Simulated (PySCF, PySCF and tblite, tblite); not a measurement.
# C₄H₂NOS₂−: conformers and averaged spectra, part 2 of 2

PySCF and tblite. Atoms count from 0. The steps go on from the part before.

## 9. Single-point energy, conformer 1: BLYP/def2-SVP

What the job is given:

```
{"job": {"xc": "BLYP", "basis": "def2-SVP", "kind": "sp"}, "charge": -1, "multiplicity": 1}
O     -2.332192    -0.246732     1.529824
C     -1.889086    -0.054687     0.401046
S     -2.781374     0.198451    -1.019689
C     -0.432114    -0.026158     0.170767
C      0.299373     0.164468    -0.968916
N      1.644681     0.130616    -0.831152
C      1.977066    -0.082604     0.393226
S      0.660018    -0.264735     1.508289
H     -0.130518     0.334661    -1.938600
H      2.993028    -0.148627     0.732676
```

What it wrote:

```text
coarse grid: 10984 points
cycle   1  E = -1079.1178035242  dE =  1.379e+00  |g| = 9.661e-01  |ddm| = 4.236e+00
cycle   2  E = -1074.6382737450  dE =  4.480e+00  |g| = 3.188e+00  |ddm| = 1.127e+01
cycle   3  E = -1079.1119424658  dE = -4.474e+00  |g| = 8.400e-01  |ddm| = 1.108e+01
cycle   4  E = -1079.2815243638  dE = -1.696e-01  |g| = 4.105e-01  |ddm| = 1.451e+00
cycle   5  E = -1079.2872159232  dE = -5.692e-03  |g| = 3.888e-01  |ddm| = 1.018e+00
cycle   6  E = -1079.3271010912  dE = -3.989e-02  |g| = 1.363e-01  |ddm| = 6.226e-01
cycle   7  E = -1079.3311386206  dE = -4.038e-03  |g| = 5.508e-02  |ddm| = 2.541e-01
cycle   8  E = -1079.3321112763  dE = -9.727e-04  |g| = 1.893e-02  |ddm| = 1.071e-01
cycle   9  E = -1079.3322037814  dE = -9.251e-05  |g| = 5.524e-03  |ddm| = 2.955e-02
cycle  10  E = -1079.3322100733  dE = -6.292e-06  |g| = 3.151e-03  |ddm| = 1.027e-02
final grid: 101272 points
cycle  11  E = -1079.4889929766  dE =  5.479e-06  |g| = 1.383e-02  |ddm| = 3.743e-02
cycle  12  E = -1079.4886860774  dE =  3.069e-04  |g| = 3.719e-02  |ddm| = 5.733e-02
cycle  13  E = -1079.4890375236  dE = -3.514e-04  |g| = 3.505e-03  |ddm| = 4.441e-02
cycle  14  E = -1079.4890405529  dE = -3.029e-06  |g| = 1.441e-03  |ddm| = 6.862e-03
cycle  15  E = -1079.4890411958  dE = -6.429e-07  |g| = 4.496e-04  |ddm| = 2.566e-03
cycle  16  E = -1079.4890412406  dE = -4.487e-08  |g| = 1.040e-04  |ddm| = 6.105e-04
cycle  17  E = -1079.4890412433  dE = -2.628e-09  |g| = 2.521e-05  |ddm| = 1.731e-04
cycle  18  E = -1079.4890412433  dE = -5.639e-11  |g| = 2.011e-05  |ddm| = 5.537e-05
converged SCF energy = -1079.4890412433
```

It took 14 s on 1 thread of Arm Neoverse V1, shared host; peak memory 0.46 GiB.

In short: HOMO 0.82 eV, LUMO 2.25 eV.

## 10. Shieldings, conformer 2: KT2/cc-pVDZ

What the job is given:

```
{"job": {"xc": "KT2", "basis": "cc-pVDZ", "kind": "nmr", "pop": false}, "charge": -1, "multiplicity": 1}
O      2.446168    -0.445042    -1.147062
C      1.670758     0.458839    -0.844293
S      1.885486     2.125583    -1.079254
C      0.382214     0.132146    -0.196884
C     -0.134004    -1.086263     0.149700
N     -1.355375    -1.067579     0.737308
C     -1.784837     0.142203     0.847533
S     -0.730695     1.378526     0.240244
H      0.362264    -2.025965    -0.014234
H     -2.733095     0.392208     1.284413
```

What it wrote:

```text
coarse grid: 10984 points
cycle   1  E = -1090.8179464204  dE =  1.522e+00  |g| = 9.463e-01  |ddm| = 6.872e+00
cycle   2  E = -1087.3732881395  dE =  3.445e+00  |g| = 3.105e+00  |ddm| = 6.123e+00
cycle   3  E = -1090.8633713021  dE = -3.490e+00  |g| = 7.413e-01  |ddm| = 5.230e+00
cycle   4  E = -1090.9975434434  dE = -1.342e-01  |g| = 3.252e-01  |ddm| = 1.665e+00
cycle   5  E = -1091.0079339164  dE = -1.039e-02  |g| = 2.604e-01  |ddm| = 9.635e-01
cycle   6  E = -1091.0275077903  dE = -1.957e-02  |g| = 5.709e-02  |ddm| = 4.978e-01
cycle   7  E = -1091.0283457775  dE = -8.380e-04  |g| = 1.965e-02  |ddm| = 1.093e-01
cycle   8  E = -1091.0284179106  dE = -7.213e-05  |g| = 1.142e-02  |ddm| = 4.711e-02
cycle   9  E = -1091.0284532387  dE = -3.533e-05  |g| = 2.369e-03  |ddm| = 2.323e-02
cycle  10  E = -1091.0284547828  dE = -1.544e-06  |g| = 9.684e-04  |ddm| = 5.099e-03
final grid: 101272 points
cycle  11  E = -1091.0838040112  dE = -5.523e-05  |g| = 1.467e-02  |ddm| = 9.833e-02
cycle  12  E = -1091.0833922004  dE =  4.118e-04  |g| = 3.829e-02  |ddm| = 9.246e-02
cycle  13  E = -1091.0838518165  dE = -4.596e-04  |g| = 7.997e-03  |ddm| = 7.342e-02
cycle  14  E = -1091.0838678232  dE = -1.601e-05  |g| = 1.284e-03  |ddm| = 1.174e-02
cycle  15  E = -1091.0838683274  dE = -5.042e-07  |g| = 5.042e-04  |ddm| = 2.852e-03
cycle  16  E = -1091.0838683849  dE = -5.750e-08  |g| = 1.165e-04  |ddm| = 8.127e-04
cycle  17  E = -1091.0838683879  dE = -2.944e-09  |g| = 5.066e-05  |ddm| = 2.627e-04
cycle  18  E = -1091.0838683886  dE = -7.672e-10  |g| = 1.332e-05  |ddm| = 1.107e-04
converged SCF energy = -1091.0838683886

GIAO shielding tensors (ppm)
atom      isotropic    diamagn.    paramagn.     s11        s22        s33       span
  0 O     -120.913     403.085    -523.998   -486.404   -213.031    336.697    823.101
  1 C       20.420     244.434    -224.014    -79.917     36.954    104.223    184.139
  2 S      314.251    1059.011    -744.761    132.106    368.077    442.569    310.463
  3 C       40.331     258.333    -218.002      5.136     55.544     60.314     55.178
  4 C       84.237     256.529    -172.292     32.407     75.828    144.474    112.067
  5 N      -43.922     332.245    -376.167   -264.699    -58.768    191.701    456.400
  6 C       60.936     261.096    -200.160    -16.338     72.459    126.689    143.027
  7 S      329.829    1058.514    -728.685    166.178    373.606    449.704    283.526
  8 H       24.988      34.093      -9.104     22.594     24.350     28.022      5.428
  9 H       24.576      32.258      -7.682     22.098     22.716     28.915      6.817
```

Run time: 23 s. Hardware: 1 thread of Arm Neoverse V1, shared host; peak memory 0.6 GiB.

This run: HOMO 0.21 eV, LUMO 2.10 eV.

## 11. Single-point energy, conformer 2: BLYP/def2-SVP

Changed since step 10:

```diff
@@ -1,2 +1,2 @@
-{"job": {"xc": "KT2", "basis": "cc-pVDZ", "kind": "nmr", "pop": false}, "charge": -1, "multiplicity": 1}
+{"job": {"xc": "BLYP", "basis": "def2-SVP", "kind": "sp"}, "charge": -1, "multiplicity": 1}
 O      2.446168    -0.445042    -1.147062
```

What it wrote:

```text
coarse grid: 10984 points
cycle   1  E = -1079.1190076080  dE =  1.389e+00  |g| = 9.702e-01  |ddm| = 4.228e+00
cycle   2  E = -1075.5459883705  dE =  3.573e+00  |g| = 3.226e+00  |ddm| = 5.266e+00
cycle   3  E = -1079.1523767352  dE = -3.606e+00  |g| = 7.846e-01  |ddm| = 4.961e+00
cycle   4  E = -1079.2970593799  dE = -1.447e-01  |g| = 3.533e-01  |ddm| = 1.430e+00
cycle   5  E = -1079.3091059868  dE = -1.205e-02  |g| = 2.857e-01  |ddm| = 8.863e-01
cycle   6  E = -1079.3319206626  dE = -2.281e-02  |g| = 7.003e-02  |ddm| = 4.545e-01
cycle   7  E = -1079.3332100698  dE = -1.289e-03  |g| = 1.819e-02  |ddm| = 9.494e-02
cycle   8  E = -1079.3332623793  dE = -5.231e-05  |g| = 1.182e-02  |ddm| = 3.372e-02
cycle   9  E = -1079.3332976226  dE = -3.524e-05  |g| = 3.049e-03  |ddm| = 1.703e-02
cycle  10  E = -1079.3332999264  dE = -2.304e-06  |g| = 1.205e-03  |ddm| = 5.250e-03
final grid: 101272 points
cycle  11  E = -1079.4901173658  dE = -2.146e-05  |g| = 8.225e-03  |ddm| = 3.222e-02
cycle  12  E = -1079.4900144469  dE =  1.029e-04  |g| = 2.263e-02  |ddm| = 3.416e-02
cycle  13  E = -1079.4901291319  dE = -1.147e-04  |g| = 3.927e-03  |ddm| = 2.963e-02
cycle  14  E = -1079.4901327893  dE = -3.657e-06  |g| = 1.089e-03  |ddm| = 6.413e-03
cycle  15  E = -1079.4901331873  dE = -3.980e-07  |g| = 3.971e-04  |ddm| = 2.275e-03
cycle  16  E = -1079.4901332249  dE = -3.762e-08  |g| = 1.178e-04  |ddm| = 4.711e-04
cycle  17  E = -1079.4901332282  dE = -3.235e-09  |g| = 4.428e-05  |ddm| = 1.933e-04
cycle  18  E = -1079.4901332287  dE = -5.302e-10  |g| = 1.383e-05  |ddm| = 7.378e-05
converged SCF energy = -1079.4901332287
```

Run time: 14 s. Hardware: 1 thread of Arm Neoverse V1, shared host; peak memory 0.46 GiB.

In short: HOMO 0.68 eV, LUMO 2.32 eV.

## 12. Averages: properties at KT2/cc-pVDZ

What the job is given:

```
{"job": {"study": "conf", "smiles": "O=C([S-])c1cncs1", "search": {"seed": 7516, "n_embed": 60, "ff_keep": 14, "window": 2.5, "nmax": 4, "temps": [180, 250, 298.15, 400, 450], "t_ref": 298.15, "order": 0.002, "w0": 100.0}, "level": {"nmr": {"xc": "KT2", "basis": "cc-pVDZ"}, "sp": {"xc": "BLYP", "basis": "def2-SVP"}, "change": "KT2/cc-pVDZ; energies BLYP/def2-SVP", "top": 4}, "kind": "conf"}, "charge": -1, "multiplicity": 1}
O      2.446168    -0.445042    -1.147062
C      1.670758     0.458839    -0.844293
S      1.885486     2.125583    -1.079254
C      0.382214     0.132146    -0.196884
C     -0.134004    -1.086263     0.149700
N     -1.355375    -1.067579     0.737308
C     -1.784837     0.142203     0.847533
S     -0.730695     1.378526     0.240244
H      0.362264    -2.025965    -0.014234
H     -2.733095     0.392208     1.284413
```

What it wrote:

```text
conformer  sym    E(xTB)   E(DFT)   G(298.15 K)  weight  dipole/D
    1     Cs      0.000    0.879    0.772   0.2136    6.308
    2     Cs      0.736    0.000    0.000   0.7864    5.551

mean shielding (ppm) by class
class atoms           180 K      250 K   298.15 K      400 K      450 K
  0 O  0            -123.94     -126.4   -127.843   -130.197   -131.079
  1 C  1             20.548     20.653     20.714     20.814     20.851
  2 S  2            319.162    323.156    325.497    329.317    330.748
  3 C  3             41.017     41.574       41.9     42.433     42.633
  4 C  4             82.506     81.099     80.274     78.928     78.423
  5 N  5            -43.415    -43.002     -42.76    -42.365    -42.217
  6 C  6              61.63     62.195     62.525     63.065     63.267
  7 S  7            332.847    335.301    336.739    339.087    339.966
  8 H  8             24.834     24.709     24.636     24.516     24.471
  9 H  9              24.55     24.528     24.515     24.494     24.486
```

Wall time 76 s (1 thread of Arm Neoverse V1, shared host). This counts the runs that the step sums up.

Against the first level, at 298 K (shieldings, ppm; largest changes first):

| atoms | PBE0/pcSseg-1 | KT2/cc-pVDZ | change |
| --- | --- | --- | --- |
| S7 | 234 | 337 | +103 |
| O0 | -201.4 | -127.8 | +73.5 |
| S2 | 272 | 325 | +53 |
| N5 | -94.1 | -42.8 | +51.3 |
| C1 | -13.6 | 20.7 | +34.3 |
| C4 | 48.0 | 80.3 | +32.3 |
| C6 | 32.2 | 62.5 | +30.3 |
| C3 | 21.1 | 41.9 | +20.8 |
| H8 | 23.92 | 24.64 | +0.72 |
| H9 | 24.23 | 24.52 | +0.29 |

Weights: from PBE0/pcSseg-1 energies 1: 37 %, 2: 63 %; from BLYP/def2-SVP energies 1: 21 %, 2: 79 % (with a dispersion term where the level has one and the same thermal terms, so they don't follow from the SCF energies alone). Times: 1.8 min and 76 s.

## 13. Results

What follows sums up all 2 parts.

| quantity | value |
| --- | --- |
| conformers | 2; the first in weight is no. 2 (Cs), 63 % at 298 K |
| averaged ¹³C shifts (PBE0/pcSseg-1) | 200.5, 165.9, 154.7, 138.9 ppm |
| averaged ¹H shifts (PBE0/pcSseg-1) | 7.80, 7.49 ppm |

What this shows: Conformer 2 leads with 63 % at 298 K, and its share goes from 73 % at 180 K to 57 % at 450 K. xTB puts no. 1 lowest, DFT no. 2. Among conformers over 5 %, C4 differs by 18.8 ppm, while the average moves by 3.0 ppm from 180 to 450 K. Going from PBE0/pcSseg-1 to KT2/cc-pVDZ moves S7 most, by 103 ppm of raw shielding; the energies behind both averages, dispersion terms included where typed, rank the same conformer first.
